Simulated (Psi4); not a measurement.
# DSD-PBEP86/cc-pVDZ (density fitting for correlation) run of BSiN2H5 (SMILES N[SiH]1BN1)

What is the energy change on altering one bond length of BSiN2H5 at DSD-PBEP86/cc-pVDZ (density fitting for correlation)? 

The calculation is run with Psi4 1.11.

2 further runs of the same task are left out: 2 set aside as unsound or not needed. Runs told in other sessions of the task aren't counted.

## 1. Starting point

The species is BSiN2H5 (9 atoms), meant as a singlet with charge 0. As SMILES, `N[SiH]1BN1`. Geometry: relaxed at PBE0-D4/def2-TZVP. This is one conformer, not always the lowest.

Bond lengths: N1–Si2 1.702 Å, Si2–B3 1.914 Å, Si2–N4 1.755 Å, B3–N4 1.389 Å, N1–H5 1.006 Å, N1–H6 1.005 Å, Si2–H7 1.482 Å, B3–H8 1.190 Å, N4–H9 1.011 Å. Some angles: N1–Si2–B3 127.2°, N1–Si2–N4 121.8°, B3–Si2–N4 44.2°, Si2–B3–N4 61.8°, Si2–N4–B3 74.0°, N1–Si2–H7 105.5°, B3–Si2–H7 127.1°, N4–Si2–H7 113.4°, Si2–N1–H5 122.6°, Si2–N1–H6 123.2°.

## 2. The energy at DSD-PBEP86/cc-pVDZ (density fitting for correlation)

calc.dat

```
memory 2200 mb

molecule {
  0 1
  N
  Si 1 R2
  B 2 R3 1 A3
  N 3 R4 2 A4 1 D4
  H 1 R5 2 A5 4 D5
  H 1 R6 5 A6 2 D6
  H 2 R7 1 A7 6 D7
  H 3 R8 4 A8 2 D8
  H 4 R9 3 A9 8 D9

  R2 = 1.70207
  R3 = 1.914206
  A3 = 127.23337
  R4 = 1.389339
  A4 = 61.77956
  D4 = 99.73395
  R5 = 1.00553
  A5 = 122.55607
  D5 = -107.4643
  R6 = 1.005143
  A6 = 112.85974
  D6 = -166.95653
  R7 = 1.482017
  A7 = 105.47236
  D7 = -170.86196
  R8 = 1.190185
  A8 = 134.38438
  D8 = 178.29311
  R9 = 1.010714
  A9 = 135.16131
  D9 = -0.87641
  symmetry c1
}

set globals {
  basis                cc-pVDZ
  puream               true
  e_convergence        1e-09
  d_convergence        1e-08
  scf_type             pk
  dft_radial_points    99
  dft_spherical_points 590
  num_frozen_docc      8
}

result = energy("dsd-pbep86")
```

Command:

```sh
$ psi4 calc.dat calc.out -n 1
```

calc.out:

```text
[...]
  Running in c1 symmetry.
[...]
  Nuclear repulsion =  149.962672959193327
[...]
  Multiplicity = 1
[...]
  Nalpha       = 19
  Nbeta        = 19
[...]
    Number of basis functions: 85
[...]
   @RKS iter   1:  -425.83181751556191   -4.53270e-01   7.50948e-03 ADIIS/DIIS
[...]
   @RKS iter  12:  -426.01976453281043   -2.04636e-12   3.18685e-09 DIIS
[...]
    Orbital Energies [Eh]
    ---------------------
    Doubly Occupied:
       1A    -67.860289     2A    -15.117191     3A    -15.106828
       4A     -7.295129     5A     -5.842570     6A     -4.034342
       7A     -4.032656     8A     -4.031730     9A     -1.059475
      10A     -1.032920    11A     -0.701381    12A     -0.616742
      13A     -0.598868    14A     -0.540798    15A     -0.480144
      16A     -0.437945    17A     -0.382630    18A     -0.368796
      19A     -0.302917
[...]
  @RKS Final Energy:  -426.01976453281043
   => Energetics <=
    Nuclear Repulsion Energy =            149.9626729591933270
    One-Electron Energy =                -884.0163795181526893
    Two-Electron Energy =                 319.6287778715599757
    DFT Exchange-Correlation Energy =     -11.5948358454110760
    Empirical Dispersion Energy =           0.0000000000000000
    VV10 Nonlocal Energy =                  0.0000000000000000
    Total Energy =                       -426.0197645328104272
[...]
 Multipole Moments:
 ------------------------------------------------------------------------------------
     Multipole            Electronic (a.u.)      Nuclear  (a.u.)        Total (a.u.)
 ------------------------------------------------------------------------------------
 L = 1.  Multiply by 2.5417464519 to convert [e a0] to [Debye]
 Dipole X            :         -0.2405664            0.8197576            0.5791912
 Dipole Y            :         -0.9947216            1.1019657            0.1072441
 Dipole Z            :          1.6160401           -2.1668282           -0.5507881
 Magnitude           :                                                    0.8064312
[...]
```

Run time: 16 s. Hardware: 1 thread of Intel Xeon Platinum 8488C (Sapphire Rapids), shared host; peak memory 1.5 GiB.

## 3. The distorted shape

input.json

```json
{
 "schema_name": "qcschema_input",
 "schema_version": 1,
 "molecule": {
  "schema_name": "qcschema_molecule",
  "schema_version": 2,
  "symbols": ["N", "Si", "B", "N", "H", "H", "H", "H", "H"],
  "geometry": [-2.05252225, 4.33578006, 0.1172594, 0.48925009, 0.33164693, 1.00249971, -0.44200694, -3.07231673, 0.20824782, 1.22926684, -1.8360579, -1.39537377, -1.26545132, 6.06525741, 0.10724385, -3.79862919, 4.31537102, -0.63012729, 2.72347329, 1.17333095, 2.46647054, -1.40085398, -5.10679588, 0.21618467, 2.14294943, -2.28959217, -3.01014474],
  "molecular_charge": 0,
  "molecular_multiplicity": 1,
  "fix_symmetry": "c1"
 },
 "driver": "energy",
 "model": {
  "method": "dsd-pbep86",
  "basis": "cc-pVDZ"
 },
 "keywords": {
  "reference": "rks",
  "puream": true,
  "e_convergence": 1e-09,
  "d_convergence": 1e-08,
  "scf_type": "pk",
  "dft_radial_points": 99,
  "dft_spherical_points": 590,
  "num_frozen_docc": 8
 }
}
```

Command:

```sh
$ psi4 --qcschema input.json -n 1 --memory 2200MB
```

stdout:

```text
[...]
  Running in c1 symmetry.
[...]
  Nuclear repulsion =  134.061429663950577
[...]
  Multiplicity = 1
[...]
  Nalpha       = 19
  Nbeta        = 19
[...]
    Number of basis functions: 85
[...]
   @RKS iter   1:  -425.65498877854986   -8.15430e-01   8.16831e-03 ADIIS/DIIS
[...]
   @RKS iter  14:  -425.89126030763430   -3.24007e-12   4.59358e-09 DIIS
[...]
    Orbital Energies [Eh]
    ---------------------
    Doubly Occupied:
       1A    -67.924497     2A    -15.160036     3A    -15.063852
       4A     -7.339036     5A     -5.900194     6A     -4.091642
       7A     -4.089785     8A     -4.088488     9A     -1.093802
      10A     -0.929854    11A     -0.735716    12A     -0.611902
      13A     -0.551177    14A     -0.521996    15A     -0.468036
      16A     -0.442282    17A     -0.369629    18A     -0.339358
      19A     -0.273672
[...]
  @RKS Final Energy:  -425.89126030763430
   => Energetics <=
    Nuclear Repulsion Energy =            134.0614296639505767
    One-Electron Energy =                -851.6891818873535840
    Two-Electron Energy =                 303.2793732902682109
    DFT Exchange-Correlation Energy =     -11.5428813744994514
    Empirical Dispersion Energy =           0.0000000000000000
    VV10 Nonlocal Energy =                  0.0000000000000000
    Total Energy =                       -425.8912603076342975
[...]
 Multipole Moments:
 ------------------------------------------------------------------------------------
     Multipole            Electronic (a.u.)      Nuclear  (a.u.)        Total (a.u.)
 ------------------------------------------------------------------------------------
 L = 1.  Multiply by 2.5417464519 to convert [e a0] to [Debye]
 Dipole X            :          1.2105018           -0.4440953            0.7664065
 Dipole Y            :         -4.0236082            3.2094405           -0.8141677
 Dipole Z            :          0.4205742           -0.8325526           -0.4119784
 Magnitude           :                                                    1.1916267
[...]
```

The result, in JSON:

```text
{
 "driver": "energy",
 "model": {
  "method": "dsd-pbep86",
  "basis": "cc-pVDZ"
 },
 "success": true,
 "return_result": -426.1743609272169,
 "properties": {
  "calcinfo_nbasis": 85,
  "calcinfo_nmo": 85,
  "calcinfo_nalpha": 19,
  "calcinfo_nbeta": 19,
  "calcinfo_natom": 9,
  "nuclear_repulsion_energy": 134.06142966395058,
  "return_energy": -426.1743609272169,
  "scf_one_electron_energy": -851.6891818873536,
  "scf_two_electron_energy": 303.2793732902682,
  "scf_xc_energy": -11.542881374499451,
  "scf_dipole_moment": [0.7664065443835522, -0.8141676911975946, -0.4119783548435296],
  "scf_total_energy": -425.8912603076343,
  "scf_iterations": 14
 }
}
```

Run time: 17 s. Hardware: 1 thread of Intel Xeon Platinum 8488C (Sapphire Rapids), shared host; peak memory 1.4 GiB.

## 4. Outcome

At DSD-PBEP86/cc-pVDZ (density fitting for correlation), 8 core orbitals frozen:

```
                                                          quantity          value
                                         first shape: total energy  -426.29440 Eh
                    first shape: HOMO energy (SCF part's orbitals)       -8.24 eV
                    first shape: LUMO energy (SCF part's orbitals)        2.37 eV
                  first shape: HOMO–LUMO gap (SCF part's orbitals)       10.61 eV
                                     distorted shape: total energy  -426.17436 Eh
                distorted shape: HOMO energy (SCF part's orbitals)       -7.45 eV
                distorted shape: LUMO energy (SCF part's orbitals)        0.63 eV
              distorted shape: HOMO–LUMO gap (SCF part's orbitals)        8.08 eV
energy change with the N1–Si2 bond stretched from 1.702 to 2.553 Å       3.266 eV
```

With the N1–Si2 bond stretched from 1.702 to 2.553 Å the energy rises by 3.27 eV (75 kcal/mol). The first shape isn't relaxed at this level, so the change isn't measured from a minimum.
